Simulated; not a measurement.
A first try at a comparison of dispersion corrections of CH₃Cl₂Ge, SMILES Cl[CH](Cl)[GeH2], using the Python package of the program (0.2.0).

The script, `run_disp.py`:
```python
import logging
import sys

import dft

logging.basicConfig(stream=sys.stdout, format="%(levelname)s:%(name)s:%(message)s")
logger = logging.getLogger("run")
logger.setLevel(logging.INFO)

BASIS_SET = "def2-SVP"

mol = (
    dft.Crystal.molecule()
    .atom("Cl", (-1.3693, 1.6408, -0.5297))
    .atom("C", (-0.7545, 0.0967, 0.1016))
    .atom("Cl", (-1.7393, -1.239, -0.5362))
    .atom("Ge", (1.0944, -0.1396, -0.4525))
    .atom("H", (-0.8103, 0.1014, 1.2096))
    .atom("H", (1.6281, -1.4854, 0.1007))
    .atom("H", (1.9507, 1.0251, 0.1064))
)

base = (
    mol.calculation()
    .basis(gaussian=BASIS_SET)
    .spin("collinear", total=2)
)
for name in ["blyp", "pbe0"]:
    for correction in ("d3bj", "d4"):
        data = base.functional(name, dispersion=correction).run(threads=1).report
        logger.info(f"{name:8s} {correction:5s} total {data['free_energy_ev']:.5f} eV, of which dispersion {1000 * data['dispersion']['energy']['ev']:.2f} meV")
```

```console
$ python run_disp.py
Traceback (most recent call last):
  File "run_disp.py", line 30, in <module>
    data = base.functional(name, dispersion=correction).run(threads=1).report
           ~~~~~~~~~~~~~~~~~~~~~~~~~~~~~~~~~~~~~~~~~~~~~~~~^^^^^^^^^^^
  ...
dft.GaussianBasisError: a molecule whose nuclei and cores have a total charge of 75 cannot have a net charge of 0 together with 2 unpaired electrons
```
(Library frames cut from the traceback.)

Why does it end like this?

The fault: the count of unpaired electrons doesn't fit the count of electrons. The correction:

```diff
--- before
+++ after
@@ -25,3 +25,3 @@
     .basis(gaussian=BASIS_SET)
-    .spin("collinear", total=2)
+    .spin("collinear", total=1)
 )
```

With that change:

Running `python run_disp.py` prints:
```text
INFO:run:blyp     d3bj  total -82632.87043 eV, of which dispersion -447.52 meV
INFO:run:blyp     d4    total -82632.87120 eV, of which dispersion -448.29 meV
INFO:run:pbe0     d3bj  total -82615.58425 eV, of which dispersion -175.95 meV
INFO:run:pbe0     d4    total -82615.58002 eV, of which dispersion -171.72 meV
```

Total energies depend on the basis set; only differences at equal settings carry meaning. The geometry is a force-field or estimated start, not a minimum of this method, and the basis set is short of its limit. D4 holds the three-body term, and d3bj doesn't. The species is open-shell (spin multiplicity 2). Finished in 24 s on 1 thread of Arm Neoverse V1, on a shared host, peak memory 0.37 GiB.

(Lines on the test bed's own set-up are left out of the output.)
